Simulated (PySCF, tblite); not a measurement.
# C₆H₁₀O₂: Lewis adducts, NMR shifts, part 2 of 4

tblite 0.8.0 and PySCF 2.14.0. Atoms count from 0. Earlier steps stand in the parts before.

### 7 Vibrational analysis with GFN2-xTB

What the job is given:

```
{"job": {"kind": "ir", "xc": "GFN2-xTB", "basis": "xTB"}, "charge": -1, "multiplicity": 1}
C     -2.385480     0.551563     0.315265
C     -1.307867     0.108310    -0.314610
C     -1.148095    -1.324312    -0.717874
C     -0.170762     1.025988    -0.711148
O      1.041790     0.397270    -0.905657
C      2.091505     0.795625     0.202619
C      2.166381    -0.488542     1.088436
O      1.819715     1.882083     0.794024
H     -3.212570    -0.098032     0.566069
H     -2.484366     1.583254     0.609994
H     -1.940319    -1.951796    -0.309163
H     -0.177043    -1.672335    -0.372187
H     -1.148951    -1.402621    -1.805878
H     -0.470652     1.546209    -1.643444
H     -0.004146     1.800428     0.067943
H      2.312225    -1.373778     0.470496
H      3.000337    -0.389964     1.783728
H      1.243606    -0.584196     1.658226
H      3.015957     0.790381    -0.455658
```

The log of the run:

```text
mode    cm-1     km/mol
  1     -25.6      1.93
  2      63.2      5.12
  3      78.6      2.82
  4     112.9      0.14
  5     208.2      0.19
  6     232.3      5.77
  7     292.4     16.95
  8     349.8      2.14
  9     395.0      4.01
 10     410.0      1.11
 11     451.9     68.61
 12     500.9     67.50
 13     558.7    150.01
 14     647.9     39.07
 15     682.0     12.62
 16     840.2      9.75
 17     855.6      6.52
 18     863.5     73.21
 19     957.8      2.23
 20     963.8      6.81
 21     987.6     47.03
 22    1020.0     14.37
 23    1037.1     65.95
 24    1054.5      3.69
 25    1095.1    132.15
 26    1223.1     56.61
 27    1261.7     50.06
 28    1264.5     15.67
 29    1312.9     14.95
 30    1333.8      7.15
 31    1349.1     14.57
 32    1379.8      8.55
 33    1419.0    159.31
 34    1426.5      6.85
 35    1450.8    269.76
 36    1464.1      6.29
 37    1484.9      8.50
 38    1498.2      6.76
 39    1506.3     14.00
 40    1717.5     25.59
 41    2397.2    486.70
 42    2716.0     58.06
 43    2743.5    175.70
 44    2982.4    116.91
 45    2985.5     81.71
 46    2987.1     59.09
 47    2991.8     60.49
 48    3008.2     63.41
 49    3034.5      6.92
 50    3045.4    112.84
 51    3102.6     66.95
ZPE 405.361  H(298)-E 434.002  G(298)-E 315.047 kJ/mol  S 398.98 J/(mol K)
```

Which atoms move in the most intense modes:

| cm⁻¹ | km/mol | atoms |
| --- | --- | --- |
| 559 | 150.0 | O4 44 %, C5 14 %, C1 12 % |
| 1095 | 132.2 | C3 49 %, O4 27 %, H18 11 % |
| 1419 | 159.3 | H14 25 %, H13 20 %, C5 16 %, H8 11 % |
| 1451 | 269.8 | C5 33 %, H14 24 %, H13 14 %, O7 14 % |
| 2397 | 486.7 | H18 95 % |
| 2744 | 175.7 | H13 59 %, H14 37 % |
| 2982 | 116.9 | H15 52 %, H16 38 % |
| 3045 | 112.8 | H8 91 % |

### 8 Geometry optimisation at PBE0-D3(BJ)/ma-def2-SVP

This step treats C6H11O2−, `C=C(C)CO[C@H](C)[O-]`.

The job, as its differences from that of step 7:

```diff
@@ -1,2 +1,2 @@
-{"job": {"kind": "ir", "xc": "GFN2-xTB", "basis": "xTB"}, "charge": -1, "multiplicity": 1}
+{"job": {"xc": "PBE0", "basis": "ma-def2-SVP", "d3": "d3bj", "grid": 1, "kind": "geom"}, "charge": -1, "multiplicity": 1}
 C     -2.385480     0.551563     0.315265
```

The log of the run:

```text
step   0  E = -384.98870985  max force = 0.019028
step   1  E = -384.99159610  max force = 0.002748
step   2  E = -384.99187152  max force = 0.000758
step   3  E = -384.99208375  max force = 0.001957
step   4  E = -384.99211926  max force = 0.001275
step   5  E = -384.99219320  max force = 0.001147
step   6  E = -384.99219709  max force = 0.000573
step   7  E = -384.99220639  max force = 0.000248
optimisation converged
```

Run time: 1.8 min. Hardware: 1 thread of AMD EPYC 7R43, shared host; peak memory 0.85 GiB.

Along the way:

| step | energy from step 0 (eV) | largest force component (eV/Å) |
| --- | --- | --- |
| 0 | 0.0000 | 0.9785 |
| 1 | -0.0785 | 0.1413 |
| 2 | -0.0860 | 0.0390 |
| 3 | -0.0918 | 0.1006 |
| 4 | -0.0928 | 0.0656 |
| 5 | -0.0948 | 0.0590 |
| 6 | -0.0949 | 0.0295 |
| 7 | -0.0951 | 0.0128 |

Distances of close pairs at the start and the end, largest changes first:

| bond | before (Å) | after (Å) | change (Å) |
| --- | --- | --- | --- |
| C5–C6 | 1.562 | 1.541 | -0.021 |
| C0–H9 | 1.078 | 1.094 | +0.017 |
| C0–C1 | 1.325 | 1.341 | +0.016 |
| C0–H8 | 1.081 | 1.097 | +0.015 |
| C6–H15 | 1.089 | 1.105 | +0.015 |
| C5–O7 | 1.266 | 1.281 | +0.014 |
| C2–H12 | 1.091 | 1.105 | +0.014 |
| C6–H17 | 1.089 | 1.103 | +0.014 |

The end geometry stands in the next job.

| at the end point | value |
| --- | --- |
| point group (found at 0.08 Å tolerance) | C1 |
| rotational constants (GHz, main isotopes) | 3.144, 1.307, 1.239 |

### 9 Single point (C₆H₁₁O₂−): wB97X-D3(BJ)/ma-def2-SVP

Geometry: PBE0-D3(BJ)/ma-def2-SVP.

What the job is given:

```
{"job": {"kind": "sp", "xc": "wB97X", "basis": "ma-def2-SVP", "d3": "d3bj", "grid": 2}, "charge": -1, "multiplicity": 1}
C     -2.072031     0.615580     0.430526
C     -1.153586     0.194215    -0.450335
C     -1.219812    -1.151770    -1.102978
C      0.027691     1.056535    -0.856485
O      1.235029     0.387357    -0.839721
C      2.077654     0.650241     0.469646
C      1.810417    -0.604110     1.324542
O      1.828728     1.774124     1.030959
H     -2.935893    -0.001317     0.705309
H     -1.967847     1.586788     0.924318
H     -2.064671    -1.756163    -0.736865
H     -0.274163    -1.686124    -0.919240
H     -1.306023    -1.048198    -2.199602
H     -0.170816     1.411739    -1.894247
H      0.087716     1.944509    -0.195100
H      1.982314    -1.537081     0.758797
H      2.480832    -0.588832     2.201418
H      0.769822    -0.584839     1.688379
H      3.097763     0.535946    -0.006027
```

The log of the run:

```text
coarse grid: 15512 points
cycle   1  E = -385.2923671770  dE =  1.009e+00  |g| = 1.013e+00  |ddm| = 4.861e+00
cycle   2  E = -385.2086630408  dE =  8.370e-02  |g| = 1.276e+00  |ddm| = 8.247e+00
cycle   3  E = -385.5137103604  dE = -3.050e-01  |g| = 1.036e-01  |ddm| = 6.687e+00
cycle   4  E = -385.5152123408  dE = -1.502e-03  |g| = 7.052e-02  |ddm| = 3.578e-01
cycle   5  E = -385.5161569962  dE = -9.447e-04  |g| = 1.343e-02  |ddm| = 1.594e-01
cycle   6  E = -385.5162006137  dE = -4.362e-05  |g| = 3.674e-03  |ddm| = 8.177e-02
cycle   7  E = -385.5162052845  dE = -4.671e-06  |g| = 6.277e-04  |ddm| = 3.428e-02
final grid: 148760 points
cycle   8  E = -385.5827538067  dE = -2.740e-05  |g| = 6.961e-03  |ddm| = 5.247e-02
cycle   9  E = -385.5827519058  dE =  1.901e-06  |g| = 7.976e-03  |ddm| = 2.041e-02
cycle  10  E = -385.5827632345  dE = -1.133e-05  |g| = 2.905e-04  |ddm| = 1.175e-02
cycle  11  E = -385.5827632679  dE = -3.344e-08  |g| = 1.537e-04  |ddm| = 2.359e-03
cycle  12  E = -385.5827632765  dE = -8.580e-09  |g| = 3.141e-05  |ddm| = 1.054e-03
converged SCF energy = -385.5827632765
```

It took 11 s on 1 thread of AMD EPYC 7R43, shared host; peak memory 0.96 GiB.

### 10 Optimising the geometry with GFN2-xTB

This step treats C₆H₁₁O₃−, `C=C(C)CO[C@](C)([O-])O`.

What the job is given:

```
{"job": {"kind": "relax", "xc": "GFN2-xTB", "basis": "xTB"}, "charge": -1, "multiplicity": 1}
C     -2.216000     0.801000     0.319700
C     -1.382900     0.129000    -0.458300
C     -1.564300    -1.314500    -0.837500
C     -0.120100     0.790300    -0.964300
O      1.050200     0.094900    -0.462400
C      1.556100     0.503600     0.690000
C      2.726200    -0.349100     1.096400
O      1.146300     1.444500     1.333800
H     -3.153000     0.349600     0.682200
H     -2.038100     1.837000     0.624900
H     -2.517400    -1.720200    -0.427000
H     -0.749800    -1.942800    -0.506400
H     -1.638100    -1.399300    -1.922300
H     -0.052300     0.699700    -2.049200
H     -0.082000     1.848500    -0.644100
H      3.378500    -0.554100     0.273300
H      3.280200     0.138500     1.921100
H      2.338600    -1.334300     1.461100
O      2.510400     1.387700     0.023000
H      3.146800     1.964300    -0.428900
```

The log of the run:

```text
step      E/eV     max force
  0    -834.52969    9.743
  1    -836.16323    8.598
  2    -836.97894    2.642
  3    -837.25109    1.750
  4    -837.38493    1.356
  5    -837.49756    1.893
  6    -837.69487    2.748
  7    -837.87599    1.840
  8    -838.23157    1.602
  9    -838.31820    1.503
 10    -838.40749    1.496
 11    -838.54808    1.114
 12    -838.64534    0.869
 13    -838.69755    1.337
 14    -838.72980    0.717
 15    -838.74902    0.477
 16    -838.77628    0.380
 17    -838.79363    0.398
 18    -838.80211    0.388
 19    -838.81255    0.323
 20    -838.82362    0.319
 21    -838.83560    0.255
 22    -838.84598    0.250
 23    -838.85526    0.259
 24    -838.86412    0.296
 25    -838.87125    0.235
 26    -838.87605    0.171
 27    -838.88036    0.170
 28    -838.88532    0.218
 29    -838.89063    0.344
 30    -838.89518    0.243
 31    -838.90129    0.253
 32    -838.90842    0.351
 33    -838.91493    0.299
 34    -838.92391    0.332
 35    -838.93420    0.304
 36    -838.93460    1.006
 37    -838.95032    0.204
 38    -838.95613    0.179
 39    -838.96419    0.674
 40    -838.96844    0.204
 41    -838.97187    0.171
 42    -838.98022    0.873
 43    -838.98726    0.166
 44    -838.99137    0.156
 45    -838.98444    1.324
 46    -839.00125    0.194
 47    -839.00558    0.223
 48    -839.00736    1.203
 49    -839.02089    0.172
 50    -839.02613    0.177
 51    -839.03270    0.907
 52    -839.04118    0.131
 53    -839.04444    0.131
 54    -839.04975    0.412
 55    -839.05261    0.164
 56    -839.05583    0.144
 57    -839.05882    0.138
 58    -839.06136    0.134
 59    -839.06398    0.171
 60    -839.06718    0.207
 61    -839.07008    0.184
 62    -839.07227    0.176
 63    -839.07388    0.097
 64    -839.07494    0.212
 65    -839.07609    0.084
 66    -839.07693    0.071
 67    -839.07798    0.080
 68    -839.07853    0.084
 69    -839.07994    0.098
 70    -839.08130    0.137
 71    -839.08285    0.125
 72    -839.08377    0.202
 73    -839.08433    0.080
 74    -839.08496    0.080
 75    -839.08567    0.087
 76    -839.08622    0.073
 77    -839.08666    0.058
 78    -839.08703    0.053
 79    -839.08742    0.068
 80    -839.08808    0.088
 81    -839.08906    0.098
 82    -839.09017    0.097
 83    -839.09130    0.108
 84    -839.09270    0.109
 85    -839.09464    0.101
 86    -839.09698    0.140
 87    -839.09913    0.124
 88    -839.10083    0.077
 89    -839.10193    0.081
 90    -839.10275    0.090
 91    -839.10344    0.155
 92    -839.10437    0.117
 93    -839.10550    0.114
 94    -839.10730    0.103
 95    -839.10864    0.098
 96    -839.11046    0.115
 97    -839.11184    0.149
 98    -839.11311    0.137
 99    -839.11462    0.139
100    -839.11633    0.105
101    -839.11754    0.088
102    -839.11874    0.078
103    -839.11942    0.056
104    -839.11992    0.057
105    -839.12027    0.053
106    -839.12060    0.054
107    -839.12094    0.051
108    -839.12133    0.048
109    -839.12165    0.042
110    -839.12187    0.030
111    -839.12203    0.027
112    -839.12219    0.030
113    -839.12236    0.031
114    -839.12250    0.027
115    -839.12261    0.026
116    -839.12271    0.025
117    -839.12286    0.025
118    -839.12304    0.022
119    -839.12317    0.045
120    -839.12324    0.017
121    -839.12329    0.016
122    -839.12333    0.012
123    -839.12336    0.011
124    -839.12338    0.011
125    -839.12340    0.008
```

The steps of the relaxation: (not every step is listed)

| step | energy from step 0 (eV) | largest force (eV/Å) |
| --- | --- | --- |
| 0 | 0.0000 | 9.7434 |
| 1 | -1.6335 | 8.5977 |
| 2 | -2.4493 | 2.6417 |
| 3 | -2.7214 | 1.7496 |
| 4 | -2.8552 | 1.3562 |
| 5 | -2.9679 | 1.8927 |
| 6 | -3.1652 | 2.7483 |
| 7 | -3.3463 | 1.8395 |
| 8 | -3.7019 | 1.6018 |
| 19 | -4.2829 | 0.3227 |
| 30 | -4.3655 | 0.2427 |
| 41 | -4.4422 | 0.1713 |
| 52 | -4.5115 | 0.1311 |
| 63 | -4.5442 | 0.0970 |
| 74 | -4.5553 | 0.0798 |
| 85 | -4.5650 | 0.1014 |
| 96 | -4.5808 | 0.1150 |
| 107 | -4.5913 | 0.0508 |
| 118 | -4.5933 | 0.0224 |
| 120 | -4.5936 | 0.0171 |
| 121 | -4.5936 | 0.0162 |
| 122 | -4.5936 | 0.0121 |
| 123 | -4.5937 | 0.0112 |
| 124 | -4.5937 | 0.0107 |
| 125 | -4.5937 | 0.0083 |

Close pairs (by a distance rule), those that changed most:

| bond | before (Å) | after (Å) | change (Å) |
| --- | --- | --- | --- |
| O4–C5 | 1.323 | 1.544 | +0.221 |
| C3–O4 | 1.451 | 1.386 | -0.065 |
| C5–O7 | 1.211 | 1.259 | +0.048 |
| C5–C6 | 1.504 | 1.547 | +0.043 |
| C6–H17 | 1.120 | 1.086 | -0.034 |
| C2–H10 | 1.114 | 1.089 | -0.025 |
| C3–H13 | 1.091 | 1.113 | +0.022 |
| C0–H8 | 1.101 | 1.081 | -0.020 |

The end geometry stands in the next job.

### 11 Infrared spectrum with GFN2-xTB

What the job is given:

```
{"job": {"kind": "ir", "xc": "GFN2-xTB", "basis": "xTB"}, "charge": -1, "multiplicity": 1}
C     -2.491798     0.659705     0.251298
C     -1.450300     0.116781    -0.358749
C     -1.461903    -1.283082    -0.890849
C     -0.163448     0.869471    -0.595579
O      0.957862     0.076523    -0.407289
C      2.059424     0.760627     0.430748
C      2.679326    -0.450108     1.166831
O      1.645955     1.739110     1.107217
H     -3.417641     0.119777     0.393795
H     -2.460249     1.663536     0.640503
H     -2.307063    -1.855242    -0.509692
H     -0.524450    -1.756625    -0.606383
H     -1.505656    -1.265740    -1.980962
H     -0.189017     1.262646    -1.636152
H     -0.081118     1.726101     0.099429
H      2.950813    -1.209673     0.440341
H      3.562628    -0.113388     1.704347
H      1.949279    -0.842565     1.868916
O      3.045125     1.123154    -0.583588
H      2.821552     2.033229    -0.809236
```

The log of the run:

```text
mode    cm-1     km/mol
  1       9.0      0.84
  2      16.1      1.76
  3      62.4      1.04
  4     140.2      0.34
  5     163.6      0.27
  6     185.5      1.73
  7     248.9      2.17
  8     282.9     56.45
  9     314.0     10.42
 10     347.6      6.20
 11     379.8      1.09
 12     414.0      0.19
 13     440.0     12.59
 14     505.8     93.66
 15     552.0     16.32
 16     600.8     41.09
 17     645.4    300.41
 18     699.0     76.52
 19     772.7    150.17
 20     859.9     25.47
 21     869.1      7.57
 22     915.8     98.07
 23     958.8      1.39
 24     968.5      7.34
 25    1012.3    216.46
 26    1030.1      2.44
 27    1051.9    188.26
 28    1058.5      7.99
 29    1111.5     55.24
 30    1161.7     32.65
 31    1218.7     42.45
 32    1271.5     15.21
 33    1317.6      2.99
 34    1333.5      3.25
 35    1377.9      5.83
 36    1422.2     24.20
 37    1439.3      7.01
 38    1467.8      8.29
 39    1473.9    171.34
 40    1480.5      1.34
 41    1486.6     12.72
 42    1493.0    301.24
 43    1725.7     25.14
 44    2688.9    165.76
 45    2790.6     57.72
 46    2981.6     53.44
 47    3000.1     65.30
 48    3016.1     74.47
 49    3029.4     42.80
 50    3032.0      6.47
 51    3034.3     73.94
 52    3047.7    108.47
 53    3108.4     57.83
 54    3552.1      3.96
ZPE 416.105  H(298)-E 448.422  G(298)-E 319.676 kJ/mol  S 431.81 J/(mol K)
```

The strongest bands and the atoms that carry them (share of the mass-weighted mode):

| cm⁻¹ | km/mol | atoms |
| --- | --- | --- |
| 645 | 300.4 | C5 34 %, O7 13 % |
| 773 | 150.2 | O18 31 %, C5 26 %, H17 12 % |
| 1012 | 216.5 | H16 32 %, C6 16 %, C5 13 %, H15 11 % |
| 1052 | 188.3 | C5 30 %, H17 26 %, C6 17 %, H15 13 % |
| 1474 | 171.3 | H16 30 %, H17 23 %, C5 20 %, O7 10 % |
| 1493 | 301.2 | C5 33 %, H16 16 %, O7 15 %, H17 13 % |
| 2689 | 165.8 | H13 92 % |
| 3048 | 108.5 | H8 91 % |

### 12 Optimising the geometry at PBE0-D3(BJ)/ma-def2-SVP

This step treats C6H11O3−, `C=C(C)CO[C@](C)([O-])O`.

The job, as its differences from that of step 11:

```diff
@@ -1,2 +1,2 @@
-{"job": {"kind": "ir", "xc": "GFN2-xTB", "basis": "xTB"}, "charge": -1, "multiplicity": 1}
+{"job": {"xc": "PBE0", "basis": "ma-def2-SVP", "d3": "d3bj", "grid": 1, "kind": "geom"}, "charge": -1, "multiplicity": 1}
 C     -2.491798     0.659705     0.251298
```

The log of the run:

```text
step   0  E = -460.11465218  max force = 0.017121
step   1  E = -460.11847639  max force = 0.002165
step   2  E = -460.11869532  max force = 0.007147
step   3  E = -460.11931651  max force = 0.002536
step   4  E = -460.11975820  max force = 0.001820
step   5  E = -460.11980680  max force = 0.004126
step   6  E = -460.12013638  max force = 0.001908
step   7  E = -460.12026009  max force = 0.000844
step   8  E = -460.12033541  max force = 0.000257
step   9  E = -460.12044869  max force = 0.000417
step  10  E = -460.12068177  max force = 0.001592
step  11  E = -460.12091246  max force = 0.003563
step  12  E = -460.12107017  max force = 0.000801
step  13  E = -460.12112823  max force = 0.000557
step  14  E = -460.12130289  max force = 0.001484
step  15  E = -460.12141667  max force = 0.001705
step  16  E = -460.12146531  max force = 0.000543
step  17  E = -460.12146706  max force = 0.000416
optimisation converged
```

It took 5.4 min on 1 thread of AMD EPYC 7R43, shared host; peak memory 0.95 GiB.

Along the way:

| step | energy from step 0 (eV) | largest force component (eV/Å) |
| --- | --- | --- |
| 0 | 0.0000 | 0.8804 |
| 1 | -0.1041 | 0.1113 |
| 2 | -0.1100 | 0.3675 |
| 3 | -0.1269 | 0.1304 |
| 4 | -0.1389 | 0.0936 |
| 5 | -0.1403 | 0.2122 |
| 6 | -0.1492 | 0.0981 |
| 7 | -0.1526 | 0.0434 |
| 8 | -0.1546 | 0.0132 |
| 9 | -0.1577 | 0.0214 |
| 10 | -0.1641 | 0.0819 |
| 11 | -0.1704 | 0.1832 |
| 12 | -0.1746 | 0.0412 |
| 13 | -0.1762 | 0.0286 |
| 14 | -0.1810 | 0.0763 |
| 15 | -0.1841 | 0.0877 |
| 16 | -0.1854 | 0.0279 |
| 17 | -0.1854 | 0.0214 |

Close pairs (by a distance rule), those that changed most:

| bond | before (Å) | after (Å) | change (Å) |
| --- | --- | --- | --- |
| O4–C5 | 1.544 | 1.497 | -0.047 |
| C5–O7 | 1.259 | 1.280 | +0.020 |
| C0–C1 | 1.323 | 1.343 | +0.020 |
| C0–H9 | 1.077 | 1.095 | +0.018 |
| C6–H15 | 1.086 | 1.101 | +0.016 |
| C0–H8 | 1.081 | 1.095 | +0.014 |
| C6–H17 | 1.086 | 1.100 | +0.014 |
| C6–H16 | 1.087 | 1.100 | +0.013 |

The end geometry stands in the next job.

| at the end point | value |
| --- | --- |
| point group (found at 0.08 Å tolerance) | C1 |
| rotational constants (GHz, main isotopes) | 3.243, 0.942, 0.870 |

(Part 2 of 4 ends here.)
